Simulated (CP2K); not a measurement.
# GeH2I (SMILES [GeH2][I]) at GFN2-xTB

Aim: the vertical ionisation energy of GeH2I at GFN2-xTB, from 2 runs. 

The calculation is run with CP2K 2026.2.

4 further runs of the same task are left out: 4 that didn't finish.

### 1 The molecule

The species is GeH2I (4 atoms), meant as a doublet with charge 0. As SMILES, `[GeH2][I]`. The shape is that of a PBE0-D4/def2-TZVP optimisation.

Bond lengths: Ge1–I2 2.509 Å, Ge1–H3 1.546 Å, Ge1–H4 1.546 Å. Angles: I2–Ge1–H3 107.7°, I2–Ge1–H4 107.7°, H3–Ge1–H4 111.0°.

### 2 Energy and forces at GFN2-xTB

File molecule.inp:

```
&global
    project_name molecule
    run_type ENERGY_FORCE
    print_level MEDIUM
&end global

&force_eval
    method Quickstep
    &dft
        multiplicity 2
        lsd T
        # Quickstep
        &qs
            method XTB
            eps_default 1.0E-10
            &xtb
                gfn_type TBLITE
                &tblite
                    method GFN2
                &end tblite
                check_atomic_charges F
            &end xtb
        &end qs
        &poisson
            periodic NONE
            poisson_solver ANALYTIC
        &end poisson
        # SCF settings
        &scf
            scf_guess ATOMIC
            eps_scf 1.0E-07
            max_scf 150
            added_mos 8
            &diagonalization
                algorithm STANDARD
            &end diagonalization
            &mixing
                method DIRECT_P_MIXING
                alpha 0.4
            &end mixing
            &smear ON
                method FERMI_DIRAC
                electronic_temperature [K] 300
            &end smear
        &end scf
        &print
            &moments
                periodic F
                reference COM
                max_moment 1
            &end moments
            &mo ON
                energies T
                occupation_numbers T
                ndigits 6
                &each
                    qs_scf 0
                &end each
                add_last NUMERIC
            &end mo
            &hirshfeld OFF
            &end hirshfeld
        &end print
    &end dft
    # atoms, cell and kinds
    &subsys
        # vacuum box
        &cell
            abc 19 17.6 18.8
            periodic NONE
        &end cell
        &coord
            SCALED T
            Ge   0.49777632   0.46881818   0.46778723
            I    0.57779211   0.47831818   0.57357979
            H    0.42220789   0.45543182   0.49564362
            H    0.50273947   0.54456818   0.42642021
        &end coord
    &end subsys
    &print
        &forces ON
        &end forces
    &end print
&end force_eval
```

The run is started by

```bash
OMP_NUM_THREADS=1 cp2k.psmp -i molecule.inp > molecule.out 2>&1
```

Log:

```text
CP2K| version string:                                       CP2K version 2026.2
[...]
 GLOBAL| Method name                                                        CP2K
[...]
 GLOBAL| Run type                                                   ENERGY_FORCE
[...]
                             - Atoms:                                          4
[...]
                             - Spherical basis functions:                     20
[...]
 Number of electrons:                                                          7
[...]
  *** SCF run converged in    17 steps ***
[...]
  Fermi energy:                                                -0.35670318275546
[...]
 TB_DIPOLE| Moment [Debye]         -0.65012073      -0.28437908      -1.10724922
 TB_DIPOLE| Derivative [a.u.]       0.00000000       0.00000000       0.00000000
[...]
 ENERGY| Total FORCE_EVAL ( QS ) energy [hartree]             -6.769643805836245
 FORCES| Atomic forces [hartree/bohr]
 FORCES|   Atom     x               y               z               |f|
 FORCES|      1  9.54316240E-03 -1.76409920E-02 -1.00295664E-02   2.24247352E-02
 FORCES|      2 -1.29114442E-03  3.23197298E-03  2.37851157E-03   4.21545022E-03
 FORCES|      3 -5.09218403E-03  6.20952032E-03  4.64994092E-03   9.27957064E-03
 FORCES|      4 -3.15983395E-03  8.19949868E-03  3.00111392E-03   9.28563481E-03
 FORCES| Sum    -2.03830008E-17  8.67361738E-18  5.63785130E-18
 FORCES| Total atomic force                                       2.28579030E-17
[...]
```

Wall time 1.2 s (1 thread of Intel Xeon Platinum 8488C (Sapphire Rapids), shared host); peak memory 0.19 GiB.

### 3 The singlet cation

File qs.inp:

```
&GLOBAL
 PROJECT qs
 RUN_TYPE ENERGY_FORCE
 PRINT_LEVEL MEDIUM
&END GLOBAL

&FORCE_EVAL
 METHOD QUICKSTEP
 &DFT
  CHARGE 1
  MULTIPLICITY 1
  ! Quickstep
  &QS
   METHOD XTB
   EPS_DEFAULT 1.0E-10
   &XTB
    GFN_TYPE TBLITE
    &TBLITE
     METHOD GFN2
    &END TBLITE
    CHECK_ATOMIC_CHARGES F
   &END XTB
  &END QS
  &POISSON
   PERIODIC NONE
   POISSON_SOLVER ANALYTIC
  &END POISSON
  &SCF
   SCF_GUESS ATOMIC
   EPS_SCF 1.0E-07
   MAX_SCF 150
   ADDED_MOS 8
   &DIAGONALIZATION
    ALGORITHM STANDARD
   &END DIAGONALIZATION
   &MIXING
    METHOD DIRECT_P_MIXING
    ALPHA 0.4
   &END MIXING
   &SMEAR ON
    METHOD FERMI_DIRAC
    ELECTRONIC_TEMPERATURE [K] 300
   &END SMEAR
  &END SCF
  ! extra output
  &PRINT
   &MOMENTS
    PERIODIC F
    REFERENCE COM
    MAX_MOMENT 1
   &END MOMENTS
   &MO ON
    ENERGIES T
    OCCUPATION_NUMBERS T
    NDIGITS 6
    &EACH
     QS_SCF 0
    &END EACH
    ADD_LAST NUMERIC
   &END MO
   &HIRSHFELD OFF
   &END HIRSHFELD
  &END PRINT
 &END DFT
 &SUBSYS
  &CELL
   ABC [angstrom] 19 17.6 18.8
   PERIODIC NONE
  &END CELL
  &COORD
   SCALED T
   Ge   0.49777632   0.46881818   0.46778723
   I    0.57779211   0.47831818   0.57357979
   H    0.42220789   0.45543182   0.49564362
   H    0.50273947   0.54456818   0.42642021
  &END COORD
 &END SUBSYS
 &PRINT
  &FORCES ON
  &END FORCES
 &END PRINT
&END FORCE_EVAL
```

The run is started by

```bash
OMP_NUM_THREADS=1 cp2k.psmp qs.inp > qs.out
```

Log:

```text
CP2K| version string:                                       CP2K version 2026.2
[...]
 GLOBAL| Method name                                                        CP2K
[...]
 GLOBAL| Run type                                                   ENERGY_FORCE
[...]
                             - Atoms:                                          4
[...]
                             - Spherical basis functions:                     20
[...]
 Number of electrons:                                                         12
[...]
  *** SCF run converged in    28 steps ***
[...]
  Fermi energy:                                                -0.63357855618809
[...]
 TB_DIPOLE| Moment [Debye]         -3.98918725       0.68090544      -3.86908162
 TB_DIPOLE| Derivative [a.u.]       0.00000000       0.00000000       0.00000000
[...]
 ENERGY| Total FORCE_EVAL ( QS ) energy [hartree]             -6.284458722798078
 FORCES| Atomic forces [hartree/bohr]
 FORCES|   Atom     x               y               z               |f|
 FORCES|      1  2.29548247E-03  2.35101126E-02  3.10558806E-02   3.90187436E-02
 FORCES|      2 -5.38706447E-03 -6.83709082E-03 -1.45742954E-02   1.69757580E-02
 FORCES|      3 -2.30840762E-03 -1.22927278E-02 -4.95960709E-03   1.34550216E-02
 FORCES|      4  5.39998962E-03 -4.38029395E-03 -1.15219781E-02   1.34574456E-02
 FORCES| Sum     9.54097912E-18 -9.10729825E-17  5.20417043E-18
 FORCES| Total atomic force                                       9.17191464E-17
[...]
```

Run time: 1.2 s. Hardware: 1 thread of Intel Xeon Platinum 8488C (Sapphire Rapids), shared host; peak memory 0.19 GiB.

### 4 What came out

Level: GFN2-xTB.

| quantity | value |
| --- | --- |
| doublet GeH2I: total energy | -6.76964 Eh |
| doublet GeH2I: dipole moment (from atomic charges alone) | 1.32 D |
| doublet GeH2I: HOMO energy (highest over α and β) | -9.91 eV |
| doublet GeH2I: LUMO energy (lowest over α and β) | -9.50 eV |
| doublet GeH2I: largest force on an atom | 1.153 eV/Å |
| singlet cation: total energy | -6.28446 Eh |
| singlet cation: HOMO energy | -17.95 eV |
| singlet cation: LUMO energy | -16.53 eV |
| singlet cation: HOMO–LUMO gap | 1.43 eV |
| singlet cation: largest force on an atom | 2.006 eV/Å |
| vertical ionisation energy (to the singlet cation) | 13.203 eV |

What this shows: The vertical ionisation energy comes to 13.20 eV (304 kcal/mol). The largest force (doublet GeH2I) is 1.15 eV/Å: the shape isn't a stationary point for this species at this level. Only the singlet of the ionised species was computed; a triplet could lie lower. No empirical shift is applied, and without it xTB methods put this difference several eV too high. The dipole (doublet GeH2I) comes from point charges on the atoms alone, without atomic dipoles, so it is partial.
